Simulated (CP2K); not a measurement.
# A workflow on C2H3BS (SMILES BSC#C), part 2 of 2

CP2K 2026.2. Earlier steps stand in the parts before.

**3. A short trajectory at GFN0-xTB (LANGEVIN dynamics) (run 2)**

The input, calc.inp:

```
&GLOBAL
 PROJECT_NAME calc
 RUN_TYPE MD
 PRINT_LEVEL LOW
 SEED 7613
&END GLOBAL
&FORCE_EVAL
 METHOD QUICKSTEP
 &DFT
  CHARGE 0
  MULTIPLICITY 1
  &QS
   METHOD XTB
   EPS_DEFAULT 1.0E-10
   &XTB
    GFN_TYPE 0
    CHECK_ATOMIC_CHARGES F
   &END XTB
  &END QS
  ! isolated system
  &POISSON
   PERIODIC NONE
   POISSON_SOLVER ANALYTIC
  &END POISSON
  &SCF
   SCF_GUESS ATOMIC
   EPS_SCF 1.0E-07
   MAX_SCF 150
   ADDED_MOS 8
   &DIAGONALIZATION
    ALGORITHM STANDARD
   &END DIAGONALIZATION
   &MIXING
    METHOD DIRECT_P_MIXING
    ALPHA 0.4
   &END MIXING
   &SMEAR ON
    METHOD FERMI_DIRAC
    ELECTRONIC_TEMPERATURE [K] 300
   &END SMEAR
  &END SCF
  &PRINT
   &MOMENTS
    PERIODIC F
    REFERENCE COM
    MAX_MOMENT 1
   &END MOMENTS
   &MULLIKEN OFF
   &END MULLIKEN
   &HIRSHFELD OFF
   &END HIRSHFELD
  &END PRINT
 &END DFT
 &SUBSYS
  &CELL
   ABC [angstrom] 14.2 17.2 14.3
   PERIODIC NONE
  &END CELL
  &COORD
   SCALED T
   B    0.45025782   0.59099567   0.49751696
   S    0.51238817   0.53642631   0.57936710
   C    0.53944782   0.45662858   0.51503598
   C    0.56039549   0.39879102   0.47231402
   H    0.43661986   0.56987067   0.42063290
   H    0.42153606   0.65167462   0.52280780
   H    0.57846394   0.34832538   0.43389164
  &END COORD
 &END SUBSYS
&END FORCE_EVAL
&MOTION
 &MD
  ENSEMBLE LANGEVIN
  STEPS 50
  TIMESTEP 1
  TEMPERATURE 300
  &LANGEVIN
   GAMMA 0.01
  &END LANGEVIN
 &END MD
 ! extra output
 &PRINT
  &TRAJECTORY
   &EACH
    MD 1
   &END EACH
  &END TRAJECTORY
  &FORCES ON
   &EACH
    MD 1
   &END EACH
  &END FORCES
  &RESTART OFF
  &END RESTART
  &RESTART_HISTORY OFF
  &END RESTART_HISTORY
 &END PRINT
&END MOTION
```

Launch:

```console
OMP_NUM_THREADS=1 cp2k.psmp -i calc.inp -o calc.out
```

Log:

```text
CP2K| version string:                                       CP2K version 2026.2
 CP2K| Input file name                                                  calc.inp

 GLOBAL| Basis set file name                                           BASIS_SET
 GLOBAL| Potential file name                                           POTENTIAL
 GLOBAL| Coordinate file name                                      __STD_INPUT__
 GLOBAL| Method name                                                        CP2K
 GLOBAL| Project name                                                       calc
 GLOBAL| Run type                                                             MD
 GLOBAL| FFT library                                                       FFTW3
 GLOBAL| Diagonalization library                                       ScaLAPACK
 GLOBAL| Global print level                                                  LOW
 GLOBAL| Total number of message passing processes                             1
 GLOBAL| Number of threads for this process                                    1
 GLOBAL| CPU model name                                                  UNKNOWN

 GENERATE|  Preliminary Number of Bonds generated:                             0
 GENERATE|  Achieved consistency in connectivity generation.

 TOTAL NUMBERS AND MAXIMUM NUMBERS

  Total number of            - Atomic kinds:                                   4
                             - Atoms:                                          7
                             - Shell sets:                                    15
                             - Shells:                                        15
                             - Primitive Cartesian functions:                102
                             - Cartesian basis functions:                     28
                             - Spherical basis functions:                     27

  Maximum angular momentum of the orbital basis functions:                     2
                        added MOs                                         8    0
                        --------------------------------------------------------
                        Smear method:                                FERMI_DIRAC
                        Electronic temperature [K]:                        300.0
                        Electronic temperature [a.u.]:                  9.50E-04
                        Accuracy threshold:                             1.00E-10
                        --------------------------------------------------------
                        No outer SCF

 LD| Parameters for Langevin dynamics
 LD| Gamma [1/fs]                                                      1.000E-02
 LD| Noisy Gamma [1/fs]                                                0.000E+00
 LD| Shadow Gamma [1/fs]                                               0.000E+00
 LD| Variance [a.u.]                                                   1.900E-05

 MD_PAR| Molecular dynamics protocol (MD input parameters)
 MD_PAR| Ensemble type                                                  LANGEVIN
 MD_PAR| Number of time steps                                                 50
 MD_PAR| Time step [fs]                                                 1.000000
 MD_PAR| Temperature [K]                                              300.000000
 MD_PAR| Temperature tolerance [K]                                      0.000000
 MD_PAR| Print MD information every                                    1 step(s)
 MD_PAR| File type   Print frequency [steps]                          File names
 MD_PAR| Coordinates          1                                   calc-pos-1.xyz
 MD_PAR| Velocities           1                                   calc-vel-1.xyz
 MD_PAR| Energies             1                                      calc-1.ener
 MD_PAR| Dump                20                                   calc-1.restart

 ROT| Rotational analysis information
 ROT| Principal axes and moments of inertia [a.u.]
 ROT|                           1                   2                   3
 ROT| Eigenvalues      1.71580937648E+05   7.86223516600E+05   9.57804392702E+05
 ROT|      x              0.359536084169      0.381757237228      0.851466509033
 ROT|      y             -0.890972334773     -0.130730272071      0.434830880496
 ROT|      z             -0.277312283985      0.914970495584     -0.293132886866
 ROT| Number of rotovibrational vectors                                        6

 DOF| Calculation of degrees of freedom
 DOF| Number of atoms                                                          7
 DOF| Number of intramolecular constraints                                     0
 DOF| Number of intermolecular constraints                                     0
 DOF| Invariants (translations + rotations)                                    6
 DOF| Degrees of freedom                                                      15

 DOF| Restraints information
 DOF| Number of intramolecular restraints                                      0
 DOF| Number of intermolecular restraints                                      0

 MD_VEL| Velocities initialization
 MD_VEL| Initial temperature [K]                                      300.000000
 MD_VEL| COM velocity             0.0000000000     0.0000000000    -0.0000000000
 MD_VEL| COM position            13.7988242236    16.4774147565    14.3782151960
 MD_VEL| Angular velocity         0.0000049974     0.0000833685     0.0000043122
 EEQ| Molecular solver time[s]                                             0.000

 Extrapolation method: initial_guess

[... 14 lines left out ...]
  Fermi energy:                                                -0.28256716646465
[... 48 lines left out ...]
 TB_DIPOLE| Dipole type                                             non-periodic
[... 50 lines left out ...]
 TB_DIPOLE| Moment [a.u.]          -0.21721786       0.55445892       0.15643192
[... 50 lines left out ...]
 TB_DIPOLE| Derivative [a.u.]       0.00031186      -0.00016585       0.00028446
[... 84 lines left out ...]
  Repulsive potential energy:                                   0.17805793399060
[... 50 lines left out ...]
  Charge equilibration energy:                                 -0.01188447194061
[... 50 lines left out ...]
  Electronic entropic energy:                                  -0.00000000000000
[... 51 lines left out ...]
  Total energy:                                               -10.41972213915068
[... 51 lines left out ...]
 TB_DIPOLE| Ref. Point [Bohr]      13.79736487      16.47697989      14.37022135
[... 50 lines left out ...]
 TB_DIPOLE| Moment [Debye]         -0.71809945       1.56623981       0.11254682
[... 84 lines left out ...]
  Core Hamiltonian energy:                                    -10.61499566263987
[... 50 lines left out ...]
  SRB Correction energy:                                       -0.00000000032189
[... 50 lines left out ...]
  Dispersion energy:                                           -0.00155033409779
[... 50 lines left out ...]
  Fermi energy:                                                -0.28358242864106
[... 52 lines left out ...]
 TB_DIPOLE| Dipole type                                             non-periodic
[... 50 lines left out ...]
 TB_DIPOLE| Moment [a.u.]          -0.26739989       0.68174361       0.27816891
[... 50 lines left out ...]
 TB_DIPOLE| Derivative [a.u.]      -0.00002487      -0.00023437       0.00034767
[... 84 lines left out ...]
  Repulsive potential energy:                                   0.17833214116894
[... 50 lines left out ...]
  Charge equilibration energy:                                 -0.01194431038506
[... 50 lines left out ...]
  Electronic entropic energy:                                  -0.00000000000000
[... 51 lines left out ...]
  Total energy:                                               -10.41595308618253
[... 51 lines left out ...]
 TB_DIPOLE| Ref. Point [Bohr]      13.79149057      16.47922096      14.36368541
[... 50 lines left out ...]
 TB_DIPOLE| Moment [Debye]         -0.70340686       1.38833555       0.51532560
[... 84 lines left out ...]
  Core Hamiltonian energy:                                    -10.61608260729017
[... 50 lines left out ...]
  SRB Correction energy:                                       -0.00000000289457
[... 50 lines left out ...]
  Dispersion energy:                                           -0.00156072203238
[... 50 lines left out ...]
  Fermi energy:                                                -0.28280934070615
[... 52 lines left out ...]
 TB_DIPOLE| Dipole type                                             non-periodic
[... 50 lines left out ...]
 TB_DIPOLE| Moment [a.u.]          -0.31398202       0.60057428       0.23693066
[... 50 lines left out ...]
 TB_DIPOLE| Derivative [a.u.]      -0.00041647       0.00024296      -0.00051691
[... 84 lines left out ...]
  Repulsive potential energy:                                   0.18626058252482
[... 50 lines left out ...]
  Charge equilibration energy:                                 -0.01260087837634
[... 50 lines left out ...]
  Electronic entropic energy:                                  -0.00000000000000
[... 51 lines left out ...]
  Total energy:                                               -10.41490931992979
[... 51 lines left out ...]
 TB_DIPOLE| Ref. Point [Bohr]      13.81799913      16.47696402      14.35960343
[... 50 lines left out ...]
 TB_DIPOLE| Moment [Debye]         -1.17380223       1.70683769      -0.00982871
[... 84 lines left out ...]
  Core Hamiltonian energy:                                    -10.59215630159148
[... 50 lines left out ...]
  SRB Correction energy:                                       -0.00000000132886
[... 50 lines left out ...]
  Dispersion energy:                                           -0.00155817942512
[... 50 lines left out ...]
  Fermi energy:                                                -0.28647449236422
[... 52 lines left out ...]
 TB_DIPOLE| Dipole type                                             non-periodic
[... 50 lines left out ...]
 TB_DIPOLE| Moment [a.u.]          -0.28670963       0.46573414       0.13612977
[... 50 lines left out ...]
 TB_DIPOLE| Derivative [a.u.]       0.00014697      -0.00031340       0.00024017
[... 30 lines left out ...]
 Number of orbital functions:                                                 27
 Number of independent orbital functions:                                     27

 Diagonalization                       Time:      0.00            -10.4161162239
  Core Hamiltonian energy:                                    -10.57760936918770
  Repulsive potential energy:                                   0.17485157840911
  SRB Correction energy:                                       -0.00000000159521
  Charge equilibration energy:                                 -0.01180550453074
  Dispersion energy:                                           -0.00155292857657
  Electronic entropic energy:                                  -0.00000000000000
  Fermi energy:                                                -0.28731141281020

  Total energy:                                               -10.41611622388590

 TB_DIPOLE| Dipole type                                             non-periodic
 TB_DIPOLE| Ref. Point [Bohr]      13.83831567      16.51464416      14.35318729
 TB_DIPOLE| Moment [a.u.]          -0.29983387       0.48280433       0.15882955
 TB_DIPOLE| Moment [Debye]         -0.76210161       1.22716607       0.40370440
 TB_DIPOLE| Derivative [a.u.]       0.00015952      -0.00013325       0.00024634
 EEQ| Molecular solver time[s]                                             0.000
 EEQ| Molecular solver time[s]                                             0.000

 ENERGY| Total FORCE_EVAL ( QS ) energy [hartree]            -10.416116223885904

 MD| ***************************************************************************
 MD| Step number                                                              49
 MD| Time [fs]                                                         49.000000
 MD| Conserved quantity [hartree]                            -0.104073148794E+02
 MD| ---------------------------------------------------------------------------
 MD|                                          Instantaneous             Averages
 MD| CPU time per MD step [s]                      0.014369             0.014855
 MD| Energy drift per atom [K]           0.304658862619E+03   0.174019953415E+03
 MD| Potential energy [hartree]         -0.104161162239E+02  -0.104168391946E+02
 MD| Kinetic energy [hartree]            0.880134444210E-02   0.662705661929E-02
 MD| Temperature [K]                             370.565526           279.020863
 MD| ***************************************************************************
 MD| Estimated peak process memory after this step [MiB]                     141

 --------------------------
 MD STEP:           50 / 50
 --------------------------
 EEQ| Molecular solver time[s]                                             0.000

 Extrapolation method: ASPC

 Number of electrons:                                                         20
 Number of occupied orbitals:                                                 10
 Number of molecular orbitals:                                                18

 Number of orbital functions:                                                 27
 Number of independent orbital functions:                                     27

 Diagonalization                       Time:      0.00            -10.4155834525
  Core Hamiltonian energy:                                    -10.57735205888067
  Repulsive potential energy:                                   0.17514383850144
  SRB Correction energy:                                       -0.00000000149128
  Charge equilibration energy:                                 -0.01182308760408
  Dispersion energy:                                           -0.00155214454112
  Electronic entropic energy:                                  -0.00000000000000
  Fermi energy:                                                -0.28719876432185

  Total energy:                                               -10.41558345252442

 TB_DIPOLE| Dipole type                                             non-periodic
 TB_DIPOLE| Ref. Point [Bohr]      13.84176710      16.51934239      14.35190766
 TB_DIPOLE| Moment [a.u.]          -0.30183027       0.50012152       0.17509526
 TB_DIPOLE| Moment [Debye]         -0.76717594       1.27118198       0.44504771
 TB_DIPOLE| Derivative [a.u.]       0.00012992      -0.00005710       0.00031049
 EEQ| Molecular solver time[s]                                             0.000
 EEQ| Molecular solver time[s]                                             0.000

 ENERGY| Total FORCE_EVAL ( QS ) energy [hartree]            -10.415583452524423

 MD| ***************************************************************************
 MD| Step number                                                              50
 MD| Time [fs]                                                         50.000000
 MD| Conserved quantity [hartree]                            -0.104079385490E+02
 MD| ---------------------------------------------------------------------------
 MD|                                          Instantaneous             Averages
 MD| CPU time per MD step [s]                      0.014775             0.014854
 MD| Energy drift per atom [K]           0.276524712947E+03   0.176070048606E+03
 MD| Potential energy [hartree]         -0.104155834525E+02  -0.104168140798E+02
 MD| Kinetic energy [hartree]            0.764490348266E-02   0.664741355655E-02
 MD| Temperature [K]                             321.875561           279.877957
 MD| ***************************************************************************
 MD| Estimated peak process memory after this step [MiB]                     141

 MEMORY| Estimated peak process memory [MiB]                                 141

 -------------------------------------------------------------------------------
 -                                                                             -
 -                                T I M I N G                                  -
 -                                                                             -
 -------------------------------------------------------------------------------
 SUBROUTINE                       CALLS  ASD         SELF TIME        TOTAL TIME
                                MAXIMUM       AVERAGE  MAXIMUM  AVERAGE  MAXIMUM
 CP2K                                 1  1.0    0.003    0.003    0.771    0.771
 qs_mol_dyn_low                       1  2.0    0.007    0.007    0.750    0.750
 velocity_verlet                     50  3.0    0.008    0.008    0.562    0.562
 qs_forces                           51  4.0    0.005    0.005    0.561    0.561
 qs_energies                         51  5.0    0.003    0.003    0.468    0.468
 init_scf_run                        51  6.0    0.001    0.001    0.242    0.242
 scf_env_initial_rho_setup           51  7.0    0.001    0.001    0.231    0.231
 wfi_extrapolate                     51  8.0    0.004    0.004    0.228    0.228
 dbcsr_multiply_generic             393 10.9    0.012    0.012    0.185    0.185
 md_write_output                     51  4.0    0.156    0.156    0.170    0.170
 md_output                           50  3.0    0.000    0.000    0.167    0.167
 cp_dbcsr_sm_fm_multiply            240  9.4    0.004    0.004    0.152    0.152
 build_gfn0_xtb_matrices            102  6.0    0.113    0.113    0.144    0.144
 cp_dbcsr_plus_fm_fm_t              153  9.0    0.002    0.002    0.128    0.128
 cp_dbcsr_sm_fm_multiply_core       240 10.4    0.001    0.001    0.088    0.088
 -------------------------------------------------------------------------------

 -------------------------------------------------------------------------------
```

It took 1.2 s on 1 thread of Arm Neoverse N1, shared host; peak memory 0.14 GiB.

Step by step:

| step | potential energy change (eV) | largest force (eV/Å) | temperature (K) |
| --- | --- | --- | --- |
| 0 | 0.0000 | 0.0176 | 300 |
| 3 | 0.0684 | 1.6188 | 191 |
| 6 | 0.0455 | 0.7992 | 239 |
| 9 | 0.0633 | 1.7050 | 248 |
| 12 | 0.1244 | 2.9221 | 201 |
| 15 | 0.0893 | 0.6983 | 276 |
| 18 | 0.1642 | 2.6762 | 180 |
| 21 | 0.1363 | 1.5924 | 308 |
| 24 | 0.1497 | 2.1272 | 254 |
| 27 | 0.1282 | 1.6718 | 347 |
| 30 | 0.1266 | 1.3030 | 340 |
| 33 | 0.1163 | 1.6644 | 312 |
| 36 | 0.1252 | 1.7672 | 301 |
| 39 | 0.1511 | 1.6124 | 334 |
| 42 | 0.1544 | 2.5396 | 236 |
| 45 | 0.1607 | 0.9481 | 295 |
| 48 | 0.1305 | 1.1815 | 378 |
| 50 | 0.1527 | 1.1679 | 322 |

**4. What came out**

What follows sums up all 2 parts.

| quantity | value |
| --- | --- |
| run 1, GFN0-xTB: total energy at the end | -10.42119 Eh |
| run 1, GFN0-xTB: dipole moment (from atomic charges alone) | 1.58 D |
| run 1, GFN0-xTB: dispersion energy | -4.05 kJ/mol |
| run 2, GFN0-xTB: potential energy of the last frame | -10.41558 Eh |

In words: The dipole (run 1, GFN0-xTB) comes from point charges on the atoms alone, without atomic dipoles, so it is partial. The optimisation (run 1, GFN0-xTB) took 9 steps and changed the energy by -0.012 eV. The run spans only 50 fs, so it is not equilibrated: the temperature averages 313 K over its second half, against 300 K at the start.
